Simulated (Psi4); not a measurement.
# CHClGaNO (SMILES O=C=[N][GaH][Cl]): HF/cc-pVTZ (density fitting with def2-universal-jkfit, sweep point 9)

Aim: the vertical ionisation energy of CHClGaNO at HF/cc-pVTZ (density fitting with def2-universal-jkfit, sweep point 9), from 2 runs. 

The calculation is run with Psi4 1.11.

### Step 1. The structure to begin with

The species is CHClGaNO (6 atoms), meant as a singlet with charge 0. As SMILES, `O=C=[N][GaH][Cl]`. The coordinates come from a PBE0-D4/def2-TZVP relaxation. This is one conformer, not always the lowest.

Bond lengths: O1–C2 1.163 Å, C2–N3 1.203 Å, N3–Ga4 1.824 Å, Ga4–Cl5 2.132 Å, Ga4–H6 1.540 Å. Angles: O1–C2–N3 176.4°, C2–N3–Ga4 142.4°, N3–Ga4–Cl5 115.2°, N3–Ga4–H6 121.8°, Cl5–Ga4–H6 123.0°.

### Step 2. The energy at HF/cc-pVTZ (density fitting with def2-universal-jkfit, sweep point 9)

calc.inp reads:

```
memory 1.6 GB

molecule {
  O     -0.700200    -2.626600    -0.696700
  C     -0.691800    -1.486000    -0.467600
  N     -0.756800    -0.304700    -0.247900
  Ga     0.248500     1.124400     0.275700
  Cl     2.297400     0.694600     0.677800
  H     -0.354900     2.534400     0.412700
  symmetry c1
}

set basis cc-pVTZ
set reference rhf
set puream true
set scf_type df
set df_basis_scf def2-universal-jkfit

e_tot, wfn = energy("hf", return_wfn=True)
```

On the command line:

```
psi4 -n 1 calc.inp calc.out
```

calc.out:

```text
Psi4 1.11 release

   => Loading Basis Set <=

    Name: CC-PVTZ
    Role: ORBITAL
    Keyword: BASIS

         ---------------------------------------------------------
                                   SCF
                              RHF Reference
                        1 Threads,   1525 MiB Core
         ---------------------------------------------------------

  ==> Geometry <==

    Molecular point group: c1
    Full point group: C1

    Geometry (in Angstrom), charge = 0, multiplicity = 1:

       Center              X                  Y                   Z               Mass
    ------------   -----------------  -----------------  -----------------  -----------------
         O           -1.156353131629    -2.900476559585    -0.852549842837    15.994914619570
         C           -1.147953131629    -1.759876559585    -0.623449842837    12.000000000000
         N           -1.212953131629    -0.578576559585    -0.403749842837    14.003074004430
         GA          -0.207653131629     0.850523440415     0.119850157163    68.925573500000
         CL           1.841246868371     0.420723440415     0.521950157163    34.968852682000
         H           -0.811053131629     2.260523440415     0.256850157163     1.007825032230

  Running in c1 symmetry.

  Rotational constants: A =      0.16143  B =      0.04924  C =      0.03773 [cm^-1]
  Rotational constants: A =   4839.40368  B =   1476.29176  C =   1131.20904 [MHz]
  Nuclear repulsion =  378.168382856798132

  Charge       = 0
  Multiplicity = 1
  Electrons    = 70
  Nalpha       = 35
  Nbeta        = 35

  ==> Algorithm <==

  SCF Algorithm Type is DF.
  DIIS enabled.
  MOM disabled.
  Fractional occupation disabled.
  Guess Type is SAD.
  Energy threshold   = 1.00e-06
  Density threshold  = 1.00e-06
  Integral threshold = 1.00e-12

  ==> Primary Basis <==

  Basis Set: CC-PVTZ
    Blend: CC-PVTZ
    Number of shells: 63
    Number of basis functions: 181
    Number of Cartesian functions: 208
    Spherical Harmonics?: true
    Max angular momentum: 3

   => Loading Basis Set <=

    Name: DEF2-UNIVERSAL-JKFIT
    Role: JKFIT
    Keyword: DF_BASIS_SCF

  ==> Integral Setup <==

  DFHelper Memory: AOs need 0.160 GiB; user supplied 1.118 GiB.
  SCF_SUBTYPE=INCORE selected. In-core MEM_DF algorithm will be used.
  Using in-core AOs.

  ==> MemDFJK: Density-Fitted J/K Matrices <==

    J tasked:                   Yes
    K tasked:                   Yes
    wK tasked:                   No
    Memory [MiB]:              1144
    Algorithm:                 Core
    Schwarz Cutoff:           1E-12
    Mask sparsity (%):       4.8411
    Fitting Condition:        1E-10

   => Auxiliary Basis Set <=

  Basis Set: DEF2-UNIVERSAL-JKFIT
    Blend: DEF2-UNIVERSAL-JKFIT
    Number of shells: 179
    Number of basis functions: 641
    Number of Cartesian functions: 821
    Spherical Harmonics?: true
    Max angular momentum: 5

  Minimum eigenvalue in the overlap matrix is 7.7757075920E-04.
  Reciprocal condition number of the overlap matrix is 1.4872273481E-04.
    Using symmetric orthogonalization.

  ==> Pre-Iterations <==

  SCF Guess: Superposition of Atomic Densities via on-the-fly atomic UHF (no occupation information).

   -------------------------
    Irrep   Nso     Nmo
   -------------------------
     A        181     181
   -------------------------
    Total     181     181
   -------------------------

  ==> Iterations <==

                           Total Energy        Delta E     RMS |[F,P]|

   @DF-RHF iter SAD: -2545.92463098975213   -2.54592e+03   0.00000e+00
   @DF-RHF iter   1: -2549.55713315319963   -3.63250e+00   1.09745e-02 DIIS/ADIIS
   @DF-RHF iter   2: -2550.11956159525789   -5.62428e-01   9.43334e-03 DIIS/ADIIS
   @DF-RHF iter   3: -2550.73348751636422   -6.13926e-01   5.46461e-04 DIIS/ADIIS
   @DF-RHF iter   4: -2550.73767738485640   -4.18987e-03   1.49777e-04 DIIS/ADIIS
   @DF-RHF iter   5: -2550.73798835836078   -3.10974e-04   6.24332e-05 DIIS
   @DF-RHF iter   6: -2550.73804977279588   -6.14144e-05   1.47816e-05 DIIS
   @DF-RHF iter   7: -2550.73805434355336   -4.57076e-06   4.40796e-06 DIIS
   @DF-RHF iter   8: -2550.73805503252470   -6.88971e-07   1.36933e-06 DIIS
   @DF-RHF iter   9: -2550.73805509612930   -6.36046e-08   6.28633e-07 DIIS
  Energy and wave function converged.

  ==> Post-Iterations <==

    Orbital Energies [Eh]
    ---------------------

    Doubly Occupied:

       1A   -378.868965     2A   -104.831496     3A    -48.219283
       4A    -42.548649     5A    -42.545571     6A    -42.544740
       7A    -20.608669     8A    -15.579212     9A    -11.400545
      10A    -10.557579    11A     -8.024012    12A     -8.023011
      13A     -8.022859    14A     -6.453478    15A     -4.550198
      16A     -4.544813    17A     -4.543051    18A     -1.466204
      19A     -1.279749    20A     -1.265896    21A     -1.262004
      22A     -1.258342    23A     -1.256970    24A     -1.224804
      25A     -1.079440    26A     -0.760359    27A     -0.710725
      28A     -0.647307    29A     -0.646467    30A     -0.571279
      31A     -0.510599    32A     -0.479606    33A     -0.466214
      34A     -0.449186    35A     -0.446653

    Virtual:

      36A      0.037175    37A      0.088723    38A      0.119673
      39A      0.143157    40A      0.170630    41A      0.215234
      42A      0.230995    43A      0.259370    44A      0.279110
      45A      0.285989    46A      0.303087    47A      0.326886
      48A      0.339277    49A      0.359471    50A      0.367490
      51A      0.405787    52A      0.425851    53A      0.471360
      54A      0.521204    55A      0.532964    56A      0.560057
      57A      0.598102    58A      0.630025    59A      0.654818
      60A      0.676421    61A      0.690957    62A      0.700744
      63A      0.708890    64A      0.736432    65A      0.756924
      66A      0.780413    67A      0.800548    68A      0.803789
      69A      0.883603    70A      0.915361    71A      0.946260
      72A      0.971442    73A      0.988010    74A      1.026015
      75A      1.044868    76A      1.048065    77A      1.086920
      78A      1.117571    79A      1.143700    80A      1.155279
      81A      1.161784    82A      1.220858    83A      1.256071
      84A      1.272467    85A      1.279410    86A      1.318864
      87A      1.367986    88A      1.397645    89A      1.402361
      90A      1.445912    91A      1.513589    92A      1.595972
      93A      1.616349    94A      1.690656    95A      1.791741
      96A      1.861347    97A      1.868003    98A      1.998225
      99A      2.025925   100A      2.167047   101A      2.221474
     102A      2.241462   103A      2.268392   104A      2.270005
     105A      2.279996   106A      2.317863   107A      2.348615
     108A      2.351119   109A      2.361897   110A      2.380985
     111A      2.397502   112A      2.400557   113A      2.414157
     114A      2.417112   115A      2.474868   116A      2.484923
     117A      2.534517   118A      2.609756   119A      2.631568
     120A      2.727321   121A      2.768827   122A      2.783569
     123A      2.822300   124A      2.880792   125A      2.883106
     126A      2.947210   127A      2.968937   128A      3.093152
     129A      3.170839   130A      3.211777   131A      3.220478
     132A      3.260304   133A      3.326234   134A      3.428132
     135A      3.510027   136A      3.561738   137A      3.620194
     138A      3.637009   139A      3.676338   140A      3.778045
     141A      3.840124   142A      3.950776   143A      3.972250
     144A      4.061971   145A      4.116194   146A      4.192995
     147A      4.197233   148A      4.324098   149A      4.340047
     150A      4.396882   151A      4.488464   152A      4.544786
     153A      4.813820   154A      4.820498   155A      4.856209
     156A      4.943093   157A      5.091696   158A      5.110292
     159A      5.177354   160A      5.374248   161A      5.471681
     162A      5.577182   163A      5.577199   164A      5.603797
     165A      5.758077   166A      5.973428   167A      6.015921
     168A      6.104294   169A      6.113404   170A      6.324062
     171A      6.812898   172A      6.814715   173A      7.038694
     174A      7.317167   175A      7.324852   176A      7.596338
     177A      7.604641   178A      7.656918   179A      8.122022
     180A     14.650717   181A     15.213787

    Final Occupation by Irrep:
              A
    DOCC [    35 ]
    NA   [    35 ]
    NB   [    35 ]

  @DF-RHF Final Energy: -2550.73805509612930

   => Energetics <=

    Nuclear Repulsion Energy =            378.1683828567981323
    One-Electron Energy =               -4302.5174229915828619
    Two-Electron Energy =                1373.6109850386560538
    Total Energy =                      -2550.7380550961288463

Computation Completed

Properties will be evaluated at   0.000000,   0.000000,   0.000000 [a0]

Properties computed using the SCF density matrix

 Multipole Moments:

 ------------------------------------------------------------------------------------
     Multipole            Electronic (a.u.)      Nuclear  (a.u.)        Total (a.u.)
 ------------------------------------------------------------------------------------

 L = 1.  Multiply by 2.5417464519 to convert [e a0] to [Debye]
 Dipole X            :          0.8038494           -1.0890855           -0.2852360
 Dipole Y            :          4.8917674           -3.8438148            1.0479527
 Dipole Z            :          1.1648754           -1.0242108            0.1406646
 Magnitude           :                                                    1.0951488

 ------------------------------------------------------------------------------------

	total time  =          8 seconds =       0.13 minutes

    Psi4 run time: 0:00:08.30
```

It took 9.6 s on 1 thread of Intel Xeon at 2.60GHz (Ice Lake), shared host; peak memory 0.75 GiB.

(Part 1 of 2 ends here.)
